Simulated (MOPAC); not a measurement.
**PM6-DH2 (COSMO methanol) run of CH3AlFNO (SMILES [H]/N=C(\F)[O][AlH2])**

What is the vertical ionisation energy of CH3AlFNO at PM6-DH2 (COSMO methanol)? 

Program for the calculation: MOPAC 23.2.5.

4 further runs of the same task are left out: 2 that didn't finish, 2 set aside as unsound or not needed.

## 1. The molecule

The species is CH3AlFNO (8 atoms), meant as a singlet with charge 0. SMILES: `[H]/N=C(\F)[O][AlH2]`. The shape comes from GFN2-xTB, which is rough for such elements, and wasn't checked as a minimum. This is one conformer, not always the lowest.

Bond lengths: N1–C2 1.235 Å, C2–F3 1.372 Å, C2–O4 1.301 Å, O4–Al5 1.671 Å, N1–H6 1.011 Å, Al5–H7 1.528 Å, Al5–H8 1.526 Å. Angles: N1–C2–F3 123.3°, N1–C2–O4 126.1°, F3–C2–O4 110.6°, C2–O4–Al5 178.2°, C2–N1–H6 116.8°, O4–Al5–H7 117.8°, O4–Al5–H8 117.3°, H7–Al5–H8 124.9°.

## 2. The charge distribution at PM6-DH2 (COSMO methanol)

File calc.mop:

```
EPS=32.6 PL DENSITY CHARGE=0 PI 1SCF PM6-DH2 AUX(PRECISION=6) THREADS=1
PM6-DH2 properties

N     0.000000  0    0.000000  0    0.000000  0   0   0   0
C     1.235023  1    0.000000  0    0.000000  0   1   0   0
F     1.372162  1  123.329460  1    0.000000  0   2   1   0
O     1.301492  1  126.110760  1  179.964970  1   2   1   3
Al    1.671052  1  142.435690  1  179.874270  1   4   3   2
H     1.010955  1  116.784980  1 -179.987040  1   1   2   4
H     1.527843  1  117.762760  1    4.757060  1   5   4   3
H     1.525622  1  124.928420  1 -179.999290  1   5   7   4
```

On the command line:

```
$ mopac calc.mop
```

calc.out:

```text
MOPAC v23.2.5
PM6-DH2 CALCULATION RESULTS
[...]
           Empirical Formula: C H3 N O F Al  =     8 atoms
      MOLECULAR POINT GROUP   :   C1
[...]
          *                 WARNING                   *
          *                                           *
[...]
          *              END OF WARNING               *
          *                                           *
[...]
     SCF FIELD WAS ACHIEVED
[...]
          FINAL HEAT OF FORMATION =        -26.52398 KCAL/MOL =    -110.97633 KJ/MOL
          VAN DER WAALS AREA      =        124.93 SQUARE ANGSTROMS
          DIELECTRIC ENERGY       =         -0.37932 EV
          COSMO AREA              =        124.93 SQUARE ANGSTROMS
          COSMO VOLUME            =        111.20 CUBIC ANGSTROMS
          IONIZATION POTENTIAL    =         11.483601 EV
          HOMO LUMO ENERGIES (EV) =        -11.484  0.221
          NO. OF FILLED LEVELS    =         14
          MOLECULAR WEIGHT        =         91.0207         POINT GROUP:  C1
[...]
                             CARTESIAN COORDINATES
   1    N        0.000000000     0.000000000     0.000000000
   2    C        1.235023000     0.000000000     0.000000000
   3    F        1.988960836     1.146475597     0.000000000
   4    O        2.002054818    -1.051448145     0.000642844
   5   Al        3.028685597    -2.369948077    -0.000758052
   6    H       -0.455580335     0.902483240    -0.000755905
   7    H        4.529170665    -2.103717563     0.108649931
   8    H        2.392597141    -3.752200460    -0.111628749
           Empirical Formula: C H3 N O F Al  =     8 atoms
      MOLECULAR POINT GROUP   :   C1
[...]
              NET ATOMIC CHARGES AND DIPOLE CONTRIBUTIONS
  ATOM NO.   TYPE          CHARGE      No. of ELECS.   s-Pop       p-Pop       d-Pop
    1          N          -0.618049        5.6180     1.68934     3.92871
    2          C           0.717815        3.2822     1.04668     2.23550
    3          F          -0.273962        7.2740     1.97473     5.29923
    4          O          -0.633894        6.6339     1.64647     4.98743
    5         Al           0.675653        2.3243     0.98426     1.29637     0.04372
    6          H           0.303123        0.6969     0.69688
    7          H          -0.087353        1.0874     1.08735
    8          H          -0.083333        1.0833     1.08333
 DIPOLE           X         Y         Z       TOTAL
 POINT-CHG.     1.853    -2.300    -0.006     2.953
 HYBRID         0.257     1.225     0.001     1.252
 SUM            2.110    -1.075    -0.005     2.367
[...]
 * JOB ENDED NORMALLY *
[...]
```

It took 0.08 s on 1 thread of Arm Neoverse N1, shared host.

Atomic charges (e):

```csv
atom,program's own
N1,-0.618
C2,+0.718
F3,-0.274
O4,-0.634
Al5,+0.676
H6,+0.303
H7,-0.087
H8,-0.083
```

## 3. The doublet cation at the same level

File ch3alfno.mop:

```
EPS=32.6 PL DENSITY CHARGE=1 DOUBLET 1SCF PI RHF PM6-DH2 AUX(PRECISION=9) THREADS=1
properties of CH3AlFNO

N     0.000000  0    0.000000  0    0.000000  0   0   0   0
C     1.235023  1    0.000000  0    0.000000  0   1   0   0
F     1.372162  1  123.329460  1    0.000000  0   2   1   0
O     1.301492  1  126.110760  1  179.964970  1   2   1   3
Al    1.671052  1  142.435690  1  179.874270  1   4   3   2
H     1.010955  1  116.784980  1 -179.987040  1   1   2   4
H     1.527843  1  117.762760  1    4.757060  1   5   4   3
H     1.525622  1  124.928420  1 -179.999290  1   5   7   4
```

On the command line:

```
$ mopac ch3alfno.mop
```

ch3alfno.out:

```text
MOPAC v23.2.5
PM6-DH2 CALCULATION RESULTS
[...]
           Empirical Formula: C H3 N O F Al  =     8 atoms
      MOLECULAR POINT GROUP   :   C1
[...]
          *                 WARNING                   *
          *                                           *
[...]
          *              END OF WARNING               *
          *                                           *
[...]
     SCF FIELD WAS ACHIEVED
[...]
          FINAL HEAT OF FORMATION =        175.41046 KCAL/MOL =     733.91735 KJ/MOL
          VAN DER WAALS AREA      =        124.93 SQUARE ANGSTROMS
          DIELECTRIC ENERGY       =         -3.12341 EV
          COSMO AREA              =        124.93 SQUARE ANGSTROMS
          COSMO VOLUME            =        111.20 CUBIC ANGSTROMS
          IONIZATION POTENTIAL    =         13.270792 EV          STATE:   1 DOUBLET A
          HOMO (SOMO) LUMO (EV)   =      -12.069 ( -9.648) -0.485
          NO. OF FILLED LEVELS    =         13
          AND NO. OF OPEN LEVELS  =          1
          MOLECULAR WEIGHT        =         91.0207         POINT GROUP:  C1
[...]
                             CARTESIAN COORDINATES
   1    N        0.000000000     0.000000000     0.000000000
   2    C        1.235023000     0.000000000     0.000000000
   3    F        1.988960836     1.146475597     0.000000000
   4    O        2.002054818    -1.051448145     0.000642844
   5   Al        3.028685597    -2.369948077    -0.000758052
   6    H       -0.455580335     0.902483240    -0.000755905
   7    H        4.529170665    -2.103717563     0.108649931
   8    H        2.392597141    -3.752200460    -0.111628749
           Empirical Formula: C H3 N O F Al  =     8 atoms
      MOLECULAR POINT GROUP   :   C1
[...]
              NET ATOMIC CHARGES AND DIPOLE CONTRIBUTIONS
  ATOM NO.   TYPE          CHARGE      No. of ELECS.   s-Pop       p-Pop       d-Pop
    1          N          -0.544383        5.5444     1.68490     3.85948
    2          C           0.652237        3.3478     1.05523     2.29253
    3          F          -0.194844        7.1948     1.97607     5.21877
    4          O          -0.489900        6.4899     1.66907     4.82083
    5         Al           0.912523        2.0875     1.00389     1.04132     0.04227
    6          H           0.310944        0.6891     0.68906
    7          H           0.173214        0.8268     0.82679
    8          H           0.180210        0.8198     0.81979
 DIPOLE           X         Y         Z       TOTAL
 POINT-CHG.     6.607    -9.260    -0.011    11.376
 HYBRID         0.319     1.083     0.005     1.129
 SUM            6.925    -8.178    -0.007    10.716
[...]
 * JOB ENDED NORMALLY *
[...]
```

Run time: 0.62 s. Hardware: 1 thread of Arm Neoverse N1, shared host.

Atomic charges (e):

```csv
atom,program's own
N1,-0.544
C2,+0.652
F3,-0.195
O4,-0.490
Al5,+0.913
H6,+0.311
H7,+0.173
H8,+0.180
```

## 4. What came out

At PM6-DH2 (COSMO methanol):

| quantity | value |
| --- | --- |
| singlet CH3AlFNO: dipole moment | 2.37 D |
| singlet CH3AlFNO: HOMO energy | -11.48 eV |
| singlet CH3AlFNO: LUMO energy | 0.22 eV |
| singlet CH3AlFNO: HOMO–LUMO gap | 11.71 eV |
| singlet CH3AlFNO: heat of formation | -26.5 kcal/mol |
| doublet cation: heat of formation | 175.4 kcal/mol |
| vertical ionisation energy (to the doublet cation) | 8.757 eV |

The vertical ionisation energy comes to 8.76 eV (845 kJ/mol). The continuum is in equilibrium with both charges, so this lies below a true vertical value in solution, where the slow polarisation stays frozen.
